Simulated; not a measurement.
# Cd3Te: one candidate structure, part 3 of 3

Where does Cd3Te go from the start given, anti-AlF3 type (R-3c, No. 167)?

DFT PBE, scalar-relativistic, plane waves, PAW. The steps go on from the part before.

### 4 Relaxing cell and atoms

Input file input.yaml:

```yaml
crystal:
  lattice:
    - [3.5326457805, 2.0395739923, 5.2839205881]
    - [-3.5326457805, 2.0395739923, 5.2839205881]
    - [0.0, -4.0791479847, 5.2839205881]
  atoms:
    - { symbol: Cd, position: [0.9933646704, 0.5066353296, 0.75] }
    - { symbol: Cd, position: [0.75, 0.9933646704, 0.5066353296] }
    - { symbol: Cd, position: [0.5066353296, 0.75, 0.9933646704] }
    - { symbol: Cd, position: [0.0066353296, 0.4933646704, 0.25] }
    - { symbol: Cd, position: [0.25, 0.0066353296, 0.4933646704] }
    - { symbol: Cd, position: [0.4933646704, 0.25, 0.0066353296] }
    - { symbol: Te, position: [0.5, 0.5, 0.5] }
    - { symbol: Te, position: [0.0, 0.0, 0.0] }
basis:
  ecutwfc: 420
kpoints:
  mp_grid: { grid: [6, 6, 6] }
hamiltonian:
  xc: pbe
scf:
  occupations: { method: gaussian, width: 0.1 }
output:
  forces: true
  stress: true
  eigenvalues: true
relax:
  adjacent_minimum: "off"
  f_tol: 0.01
  max_steps: 80
  cell: { stress_tol: 0.05 }
```

The run is started by

```bash
$ dft run input.yaml --threads 1 --pin off --max-ram 2560MiB --backend cpu --events-out ev --progress --plain --runs-dir out
```

Output:

```text
Warning: RAYON_NUM_THREADS=1 ignored (pool sized by the plan → 1); use --threads N
Engine: dft, x86_64-unknown-linux-gnu
Pseudopotentials: kind: paw
Pseudopotential: Cd, paw, valence charge 20, recommended cutoff 420 eV (normal), Cd.paw
Pseudopotential: Te, paw, valence charge 16, recommended cutoff 420 eV (normal), Te.paw
Functional definition: PBE
  parameter kappa = 0.804
  parameter beta = 0.06672455060314922
  exchange = pbe_x(kappa = kappa, mu = beta*pi^2/3)
  correlation = pbe_c(beta = beta)
Crystal: 8 atoms, lattice volume = 228.427 Å³
Basis set: ecut = 420 eV, 4415 PW (Γ), exchange–correlation on 90×90×90 points (8 copies of the dense FFT grid, shifted against one another)
Bands: 92, of which v1, the nominal top of the filled ones, is band 76 counted from 1 (75 counted from 0)
Symmetry: 12 space group operations
Space group: R-3c (ITA 167), of the structure as read, at distance tolerance 6.1e-5 Å
k-points: 32 of 216
Non-local potential: Cd, projectors of the file, l = 0: 3, l = 1: 2, l = 2: 2, l = 3: 1
Non-local potential: Te, projectors of the file, l = 0: 2, l = 1: 2, l = 2: 2, l = 3: 2
PAW form: soft (Blöchl's): semilocal exchange-correlation on the pseudo side does not see the compensation charge
PAW one-centre angular grid: Cd, 590 points (default); XC on 64 Gauss nodes
PAW one-centre angular grid: Te, 590 points (default); XC on 64 Gauss nodes
Initial density: superposition of atomic densities (neutral atoms: chi_scale 0, normalization atom), corrected by the library's trained network
Initial wavefunctions: pseudopotential atomic-orbital guess
Functional: x = pbe(κ = 0.804, μ = 0.2195149727645171), c = pbe(β = 0.06672455060314922)
SCF iter   1: F=—  HF=-63486.842909 eV  |F-HF|=—  |Δ(HF+E_count)|=         —  Δρ=1.88e-3  dr2=2.21e-2  ethr=1.77e-3  ⟨swp⟩=6.2  Hψ=10596  notcnv=0  defer=72
preconditioner: auto → LDOS  [metal: Δε(μ)=0.005 eV  Ē_g=11.486 eV  σ=0.100 eV  W_gap=0.03  n_scr=58 (ndim 8)  ℏωp=22.5 eV  f_vac=0.015  D(μ)=5.01/eV (n_scr^D=26)  β→1.0]
SCF iter   2: F=—  HF=-63486.839320 eV  |F-HF|=—  |Δ(HF+E_count)|=   3.59e-3  Δρ=5.80e-4  dr2=2.01e-3  ethr=1.45e-5  ⟨swp⟩=2.0  Hψ=4744  notcnv=0  defer=88
SCF iter   3: F=—  HF=-63486.839215 eV  |F-HF|=—  |Δ(HF+E_count)|=   1.05e-4  Δρ=4.55e-4  dr2=4.45e-4  ethr=1.32e-6  ⟨swp⟩=2.2  Hψ=4009  notcnv=0  defer=88
SCF iter   4: F=—  HF=-63486.839064 eV  |F-HF|=—  |Δ(HF+E_count)|=   1.51e-4  Δρ=9.80e-5  dr2=1.80e-5  ethr=2.93e-7  ⟨swp⟩=2.0  Hψ=4916  notcnv=0  defer=88
SCF iter   5: F=—  HF=-63486.838921 eV  |F-HF|=—  |Δ(HF+E_count)|=   1.43e-4  Δρ=2.91e-5  dr2=2.01e-6  ethr=1.18e-8  ⟨swp⟩=2.0  Hψ=5105  notcnv=0  defer=88
SCF iter   6: F=—  HF=-63486.838921 eV  |F-HF|=—  |Δ(HF+E_count)|=   1.30e-7  Δρ=8.42e-6  dr2=1.68e-7  ethr=1.32e-9  ⟨swp⟩=2.0  Hψ=3956  notcnv=0  defer=88
SCF iter   7: F=-63486.838921 eV  HF=-63486.838921 eV  |F-HF|=2.43e-9  |Δ(HF+E_count)|=   1.05e-7  Δρ=1.98e-6  dr2=1.10e-8  ethr=6.58e-11  ⟨swp⟩=10.8  Hψ=14304  notcnv=0
SCF 1 converged in 7 iterations: F = -63486.838921 eV  dr2 = 1.10e-8
relax step   1: F+E_penalty+E_count = -63486.83892077 eV  Δ(F+E_penalty+E_count) = +0.000e0 eV  max|allowed force component| = 1.682e-2 eV/Å  Δτ_max = 0.0000 Å  P = +0.015 GPa  Ω = 228.427 Å³  (7 SCF iters, dr2 threshold 1.00e-7 eV, accepted)
Crystal: 8 atoms, lattice volume = 227.325 Å³
Initial density: handed on by an earlier stage of this run
Initial wavefunctions: those handed on with the density
iter 1 solved again at ethr=3.86e-7 eV; its pass at ethr=3.10e-3 eV (dr2=5.86e-4 eV) is discarded
SCF iter   1: F=—  HF=-63486.863572 eV  |F-HF|=—  |Δ(HF+E_count)|=         —  Δρ=6.00e-4  dr2=5.67e-4  ethr=3.86e-7  ⟨swp⟩=2.8  Hψ=14642  notcnv=0
preconditioner: auto → LDOS  [metal: Δε(μ)=0.032 eV  Ē_g=11.481 eV  σ=0.100 eV  W_gap=0.18  n_scr=58 (ndim 8)  ℏωp=22.6 eV  f_vac=0.011  D(μ)=4.55/eV (n_scr^D=20)  β→1.0]
SCF iter   2: F=—  HF=-63486.863741 eV  |F-HF|=—  |Δ(HF+E_count)|=   1.68e-4  Δρ=1.27e-4  dr2=2.97e-5  ethr=3.73e-7  ⟨swp⟩=2.2  Hψ=3541  notcnv=0
SCF iter   3: F=—  HF=-63486.863773 eV  |F-HF|=—  |Δ(HF+E_count)|=   3.28e-5  Δρ=8.04e-5  dr2=1.39e-5  ethr=1.95e-8  ⟨swp⟩=2.3  Hψ=5142  notcnv=0
SCF iter   4: F=-63486.863770 eV  HF=-63486.863769 eV  |F-HF|=3.60e-7  |Δ(HF+E_count)|=   4.25e-6  Δρ=1.51e-5  dr2=3.41e-7  ethr=5.26e-10  ⟨swp⟩=5.8  Hψ=14576  notcnv=0
SCF 2 converged in 4 iterations: F = -63486.863770 eV  dr2 = 3.41e-7
relax step   2: F+E_penalty+E_count = -63486.86376952 eV  Δ(F+E_penalty+E_count) = -2.485e-2 eV  max|allowed force component| = 4.193e-3 eV/Å  Δτ_max = 0.0101 Å  P = -0.095 GPa  Ω = 227.325 Å³  energy of the carried Pulay correction = +3.097e-4 eV  (4 SCF iters, dr2 threshold 8.00e-7 eV, accepted)
Crystal: 8 atoms, lattice volume = 221.083 Å³
Basis set: ecut = 420 eV, 4301 PW (Γ), exchange–correlation on 90×90×90 points (8 copies of the dense FFT grid, shifted against one another)
iter 1 solved again at ethr=3.02e-6 eV; its pass at ethr=3.10e-3 eV (dr2=4.58e-3 eV) is discarded
SCF iter   1: F=—  HF=-63486.891331 eV  |F-HF|=—  |Δ(HF+E_count)|=         —  Δρ=1.33e-3  dr2=4.53e-3  ethr=3.02e-6  ⟨swp⟩=2.7  Hψ=15144  notcnv=0
preconditioner: auto → Kerker (q_TF=auto, 2.563 Å⁻¹)  [metal: Δε(μ)=0.033 eV  Ē_g=11.546 eV  σ=0.100 eV  W_gap=0.18  n_scr=58 (ndim 8)  ℏωp=22.9 eV  f_vac=0.007  D(μ)=3.79/eV (n_scr^D=20)]
SCF iter   2: F=—  HF=-63486.891507 eV  |F-HF|=—  |Δ(HF+E_count)|=   1.77e-4  Δρ=8.71e-4  dr2=2.12e-3  ethr=2.98e-6  ⟨swp⟩=1.0  Hψ=2944  notcnv=0
SCF iter   3: F=—  HF=-63486.891744 eV  |F-HF|=—  |Δ(HF+E_count)|=   2.36e-4  Δρ=1.58e-4  dr2=7.61e-5  ethr=1.40e-6  ⟨swp⟩=2.0  Hψ=4290  notcnv=0
SCF iter   4: F=—  HF=-63486.891584 eV  |F-HF|=—  |Δ(HF+E_count)|=   1.60e-4  Δρ=5.61e-5  dr2=1.10e-5  ethr=5.01e-8  ⟨swp⟩=2.0  Hψ=4289  notcnv=0
SCF iter   5: F=—  HF=-63486.891584 eV  |F-HF|=—  |Δ(HF+E_count)|=   7.01e-7  Δρ=1.72e-5  dr2=9.34e-7  ethr=7.21e-9  ⟨swp⟩=2.0  Hψ=4291  notcnv=0
SCF iter   6: F=-63486.891584 eV  HF=-63486.891584 eV  |F-HF|=4.86e-8  |Δ(HF+E_count)|=   1.47e-7  Δρ=8.38e-6  dr2=1.94e-7  ethr=5.26e-10  ⟨swp⟩=6.7  Hψ=11994  notcnv=0
SCF 3 converged in 6 iterations: F = -63486.891584 eV  dr2 = 1.94e-7
relax step   3: F+E_penalty+E_count = -63486.89158437 eV  Δ(F+E_penalty+E_count) = -2.781e-2 eV  max|allowed force component| = 5.750e-2 eV/Å  Δτ_max = 0.0103 Å  P = +0.228 GPa  Ω = 221.083 Å³  energy of the carried Pulay correction = +2.113e-3 eV  (6 SCF iters, dr2 threshold 8.00e-7 eV, accepted)
[... 11 lines left out ...]
relax step   4: F+E_penalty+E_count = -63486.87093497 eV  Δ(F+E_penalty+E_count) = +2.065e-2 eV  max|allowed force component| = 2.157e-1 eV/Å  Δτ_max = 0.0471 Å  P = +0.239 GPa  Ω = 220.573 Å³  energy of the carried Pulay correction = +2.264e-3 eV  (6 SCF iters, dr2 threshold 2.07e-7 eV, rejected (line search))
[... 15 lines left out ...]
relax step   5: F+E_penalty+E_count = -63486.89382599 eV  Δ(F+E_penalty+E_count) = -2.242e-3 eV  max|allowed force component| = 4.387e-3 eV/Å  Δτ_max = 0.0107 Å  P = -0.031 GPa  Ω = 222.690 Å³  energy of the carried Pulay correction = +1.641e-3 eV  (10 SCF iters, accepted)
Initial wavefunctions: pseudopotential atomic-orbital guess (no wavefunctions were taken with the density)
iter 1 solved again at ethr=4.00e-8 eV; its pass at ethr=3.10e-3 eV (dr2=6.08e-5 eV) is discarded
SCF iter   1: F=—  HF=-63486.892047 eV  |F-HF|=—  |Δ(HF+E_count)|=         —  Δρ=1.67e-4  dr2=5.43e-6  ethr=4.00e-8  ⟨swp⟩=3.9  Hψ=18714  notcnv=0
preconditioner: auto → Kerker (q_TF=auto, 2.560 Å⁻¹)  [metal: Δε(μ)=0.056 eV  Ē_g=11.524 eV  σ=0.100 eV  W_gap=0.29  n_scr=58 (ndim 8)  ℏωp=22.8 eV  f_vac=0.009  D(μ)=3.83/eV (n_scr^D=20)]
SCF iter   2: F=—  HF=-63486.892191 eV  |F-HF|=—  |Δ(HF+E_count)|=   1.44e-4  Δρ=8.63e-5  dr2=1.51e-6  ethr=3.57e-9  ⟨swp⟩=2.1  Hψ=4066  notcnv=0
SCF iter   3: F=—  HF=-63486.892281 eV  |F-HF|=—  |Δ(HF+E_count)|=   9.00e-5  Δρ=9.20e-6  dr2=2.79e-8  ethr=9.90e-10  ⟨swp⟩=2.1  Hψ=4317  notcnv=0
SCF iter   4: F=—  HF=-63486.892281 eV  |F-HF|=—  |Δ(HF+E_count)|=   5.04e-7  Δρ=1.25e-6  dr2=1.21e-9  ethr=1.84e-11  ⟨swp⟩=2.0  Hψ=5187  notcnv=0
SCF iter   5: F=-63486.892281 eV  HF=-63486.892281 eV  |F-HF|=3.64e-11  |Δ(HF+E_count)|=   1.05e-8  Δρ=1.57e-7  dr2=7.33e-11  ethr=1.00e-12  ⟨swp⟩=7.5  Hψ=11512  notcnv=0
SCF 6 converged in 5 iterations: F = -63486.892281 eV  dr2 = 7.33e-11
relax step   6: F+E_penalty+E_count = -63486.89228139 eV  Δ(F+E_penalty+E_count) = +1.545e-3 eV  max|allowed force component| = 4.364e-3 eV/Å  Δτ_max = 0.0000 Å  P = -0.039 GPa  Ω = 222.690 Å³  stress off target by 3.87e-2 GPa  SCF on the basis re-selected at this cell (its energy is not comparable with the rows above)  (5 SCF iters)
basis re-selected at this cell: Δ(F+E_penalty+E_count) = +1.545e-3 eV, ΔP = -0.007 GPa vs the last step (what re-selecting the basis moved, of the pressure what is left beyond the Pulay correction that the steps carried, after the strain that the cell walked since its last selection, with what the two solves' SCF thresholds leave and, on support functions, any second-order correction that the steps lacked; it is no measure of the basis error at this ecutwfc). This SCF's stress stands 3.87e-2 GPa from its target on what of the cell is left free (relax.cell.stress_tol is 5.00e-2 GPa) and its largest allowed force component is 4.36e-3 eV/Å (relax.f_tol is 1.00e-2 eV/Å): within both
SCF converged after 5 iterations
Free energy (F): -63486.892281 eV
Harris-Foulkes:  -63486.892281 eV  (|F-HF|=3.64e-11)
Internal energy: -63486.873139 eV  (E = F + TS)
E sigma→0 (E₀):  -63486.882710 eV
Entropy (-TS):   -0.019142 eV (-2.393 meV/atom)
Fermi energy:    10.713385 eV
--- Per-component energies (eV) ---
  E_band       = -3262.532822
  E_kinetic    = 3388.501553
  E_local      = -22760.212212  (includes V_loc(G=0)·N_el)
  E_nonlocal   = -426.471232
  E_hartree    = 11034.292016
  E_xc         = -1307.835208
  E_vxc        = -1536.308363  (∫ρ·V_xc dr)
  E_paw        = -33820.601052  (= ΣΔE_a)
  E_vpaw       = -3996.627210  (= ΣTr[D̂ρ^β])
  E_aug_tail   = -0.000286  (compensation charges beyond the density's cutoff)
  E_ewald      = -19594.546718
  E_smearing   = -0.019142  (= −TS)
  E_closure    = -0.000000  (closes the sum)
  Σ components = -63486.892281   (vs F -63486.892281, Δ=0.00e0)
--- Forces (eV/Å), atoms counted from 1 ---
  atom   1  Cd     0.00436376    -0.00000000    -0.00000000
  atom   2  Cd    -0.00218188     0.00377912     0.00000000
  atom   3  Cd    -0.00218188    -0.00377912    -0.00000000
  atom   4  Cd    -0.00436376     0.00000000     0.00000000
  atom   5  Cd     0.00218188    -0.00377912    -0.00000000
  atom   6  Cd     0.00218188     0.00377912     0.00000000
  atom   7  Te     0.00000000     0.00000000     0.00000000
  atom   8  Te     0.00000000     0.00000000     0.00000000
  max |Σ_I F_I| component: 2.47e-17 eV/Å
--- Stress (GPa, compression-positive) ---
       -0.038735      -0.000000       0.000000
       -0.000000      -0.038735      -0.000000
        0.000000      -0.000000      -0.038605
  P = ⅓ Tr σ = -0.0387 GPa (-0.387 kbar)
--- Band table (eV; the first three rows and the last of 32) ---
  k-point 0: bands = ["-92.0260", "-92.0254", "-92.0244", "-92.0244", "-92.0240", "-92.0240", "-53.1018", "-53.1015", "-53.1015", "-53.0914", "-53.0909", "-53.0909", "-53.0853", "-53.0842", "-53.0757", "-53.0757", "-53.0745", "-53.0745", "-53.0664", "-53.0652", "-53.0621", "-53.0621", "-53.0618", "-53.0618", "-26.2886", "-26.2886", "-26.2885", "-26.2885", "-26.2379", "-26.2379", "-26.2377", "-26.2377", "-26.2213", "-26.2212", "-0.9564", "-0.5763", "1.6182", "1.6538", "1.6874", "1.6874", "1.6965", "1.6965", "1.7369", "1.7718", "1.8453", "1.8453", "1.9548", "1.9548", "2.0287", "2.0423", "2.0423", "2.1613", "2.1613", "2.1702", "2.2213", "2.3080", "2.3080", "2.3339", "2.3339", "2.3526", "2.3526", "2.3811", "2.3994", "2.4628", "2.4628", "2.7891", "5.8075", "6.6594", "6.6594", "7.6595", "8.0422", "8.0422", "8.0999", "8.0999", "8.5153", "8.6603", "10.2806", "11.0772", "11.0772", "13.5769", "13.5769", "14.1754", "15.4957", "15.4957", "16.0550", "16.0550", "16.0948", "16.5433", "17.9790", "18.3517", "18.3517", "18.7606"]
  k-point 1: bands = ["-92.0259", "-92.0254", "-92.0244", "-92.0244", "-92.0240", "-92.0240", "-53.1017", "-53.1015", "-53.1009", "-53.0918", "-53.0911", "-53.0909", "-53.0853", "-53.0842", "-53.0756", "-53.0756", "-53.0745", "-53.0745", "-53.0663", "-53.0653", "-53.0621", "-53.0621", "-53.0618", "-53.0618", "-26.2886", "-26.2886", "-26.2885", "-26.2885", "-26.2379", "-26.2379", "-26.2377", "-26.2377", "-26.2213", "-26.2212", "-0.9190", "-0.5949", "1.6181", "1.6498", "1.6905", "1.7041", "1.7058", "1.7277", "1.7487", "1.7784", "1.8414", "1.8487", "1.9449", "1.9769", "1.9915", "2.0540", "2.0577", "2.1558", "2.1683", "2.1693", "2.2296", "2.2832", "2.2904", "2.3246", "2.3329", "2.3389", "2.3390", "2.3954", "2.3982", "2.4656", "2.4751", "2.7376", "5.6498", "6.2846", "6.6720", "7.3192", "7.7872", "8.1174", "8.3790", "8.5045", "8.5903", "9.3345", "10.6984", "11.2247", "11.3908", "12.3345", "13.4856", "14.6725", "14.9248", "15.1075", "15.6945", "15.9543", "16.5085", "16.9533", "17.9574", "18.0234", "18.4196", "18.7473"]
  k-point 2: bands = ["-92.0258", "-92.0255", "-92.0244", "-92.0243", "-92.0240", "-92.0240", "-53.1017", "-53.1016", "-53.0989", "-53.0936", "-53.0911", "-53.0910", "-53.0851", "-53.0845", "-53.0754", "-53.0754", "-53.0748", "-53.0748", "-53.0661", "-53.0655", "-53.0620", "-53.0620", "-53.0619", "-53.0618", "-26.2886", "-26.2886", "-26.2885", "-26.2885", "-26.2378", "-26.2378", "-26.2378", "-26.2378", "-26.2213", "-26.2213", "-0.8275", "-0.6464", "1.6125", "1.6324", "1.6854", "1.7212", "1.7309", "1.7649", "1.7901", "1.8289", "1.8451", "1.8789", "1.9200", "1.9384", "2.0384", "2.0679", "2.0758", "2.1352", "2.1873", "2.1950", "2.2271", "2.2298", "2.2726", "2.2996", "2.3094", "2.3227", "2.3370", "2.3603", "2.4193", "2.4830", "2.4969", "2.5933", "5.4222", "5.6732", "6.7357", "7.2504", "7.5576", "7.9464", "8.5284", "9.0311", "9.2613", "10.6760", "10.9455", "11.0869", "11.8282", "12.0670", "13.1520", "13.8201", "14.5542", "14.9878", "15.5944", "15.7270", "16.3852", "16.5923", "17.1612", "17.3673", "17.6997", "18.0910"]
  k-point 31: bands = ["-92.0257", "-92.0257", "-92.0242", "-92.0242", "-92.0242", "-92.0242", "-53.0965", "-53.0965", "-53.0961", "-53.0961", "-53.0961", "-53.0961", "-53.0847", "-53.0847", "-53.0751", "-53.0751", "-53.0751", "-53.0751", "-53.0659", "-53.0659", "-53.0620", "-53.0620", "-53.0620", "-53.0620", "-26.2885", "-26.2885", "-26.2885", "-26.2885", "-26.2378", "-26.2378", "-26.2378", "-26.2378", "-26.2213", "-26.2213", "-0.6952", "-0.6952", "1.6753", "1.6753", "1.7691", "1.7691", "1.7691", "1.7691", "1.8985", "1.8985", "1.9115", "1.9115", "1.9115", "1.9115", "2.0461", "2.0461", "2.1450", "2.1450", "2.1450", "2.1450", "2.2369", "2.2369", "2.2674", "2.2674", "2.2674", "2.2674", "2.3283", "2.3283", "2.3283", "2.3283", "2.5126", "2.5126", "5.6382", "5.6382", "6.5382", "6.5382", "6.5382", "6.5382", "9.5636", "9.5636", "11.0179", "11.0179", "11.0179", "11.0179", "12.7781", "12.7781", "14.6296", "14.6296", "14.6296", "14.6296", "16.6941", "16.6941", "16.6941", "16.6941", "16.7324", "16.7324", "17.7908", "17.7908"]
--- Relaxed structure (5 steps of the walk, 4 accepted, 1 SCFs on fresh bases) ---
  F+E_penalty+E_count = -63486.89228139 eV   max|allowed force component| = 4.364e-3 eV/Å   (the final SCF, on the basis selected at the relaxed cell)
  cell:  # Å, volume = 222.6900 Å³
    - [3.6074668716737164, 2.082771969437896, 4.939754020935012]
    - [-3.6074668716737164, 2.082771969437896, 4.939754020935012]
    - [-1.3473426365451754e-33, -4.165543938922535, 4.939754020915304]
  atoms:
    - { symbol: Cd, position: [0.9889619485101919, 0.5110380514898083, 0.7499999999999999] }
    - { symbol: Cd, position: [0.7500000000000001, 0.9889619485101919, 0.5110380514898081] }
    - { symbol: Cd, position: [0.5110380514898083, 0.7500000000000001, 0.9889619485101919] }
    - { symbol: Cd, position: [0.011038051489808215, 0.4889619485101918, 0.25] }
    - { symbol: Cd, position: [0.25000000000000006, 0.011038051489808243, 0.4889619485101918] }
    - { symbol: Cd, position: [0.4889619485101918, 0.25, 0.011038051489808132] }
    - { symbol: Te, position: [0.5000000000000001, 0.5000000000000001, 0.5] }
    - { symbol: Te, position: [-6.37558310345375e-20, 2.8316986891411774e-20, 3.5438844143031303e-20] }
```

Run time: 3.7 min. Hardware: 1 thread of Intel Xeon Platinum 8375C at 2.90GHz (Ice Lake), shared host; peak memory 0.84 GiB.

Step by step:

```
step  E - E(step 1) (eV/cell)  largest force component (eV/Å)  pressure (GPa)  volume (Å³)
   1                   0.0000                          0.0168            0.02       228.43
   2                  -0.0248                          0.0042           -0.10       227.33
   3                  -0.0527                          0.0575            0.23       221.08
   4                  -0.0320                          0.2157            0.24       220.57
   5                  -0.0549                          0.0044           -0.03       222.69
   6                  -0.0534                          0.0044           -0.04       222.69
```

Step 1 is the start. Step 6 repeats the geometry before it on a plane-wave basis chosen anew for that cell, so its energy need not be comparable with the rows above. Step 4 was tried and not accepted.

Lengths and angles in the start's conventional setting:

|  | before | after | change |
| --- | --- | --- | --- |
| a (Å) | 7.065 | 7.215 | +2.1 % |
| b (Å) | 7.065 | 7.215 | +2.1 % |
| c (Å) | 15.852 | 14.819 | -6.5 % |
| volume (Å³/atom) | 28.55 | 27.84 | -2.5 % |
| shortest distance (Å) | 2.978 | 2.986 | +0.3 % |
| space group (0.01 Å) | R-3c | R-3c | same |

The run keeps the 12 symmetry operations of the start, so it could not have lowered the symmetry.

### 5 Results

This closing draws on all 3 parts. Changes of volume or cell count from the first structure of part 1.

Formation energies count from the elements, computed with the same settings in runs not shown here.

| quantity | value |
| --- | --- |
| cell (conventional) | a = 7.215 Å, b = 7.215 Å, c = 14.819 Å, α = 90.00°, β = 90.00°, γ = 120.00° |
| space group | R-3c (No. 167) |
| volume | 27.84 Å³/atom |
| gap on the mesh | none (metal) |
| formation energy from the elements | -0.032 eV/atom |

The space group stayed R-3c, and from the first guess the volume went from 28.55 to 27.84 Å³/atom. With -0.03 eV/atom it lies under the elements, which doesn't yet make it stable against other compounds of them. The runs treat Te without spin-orbit coupling.
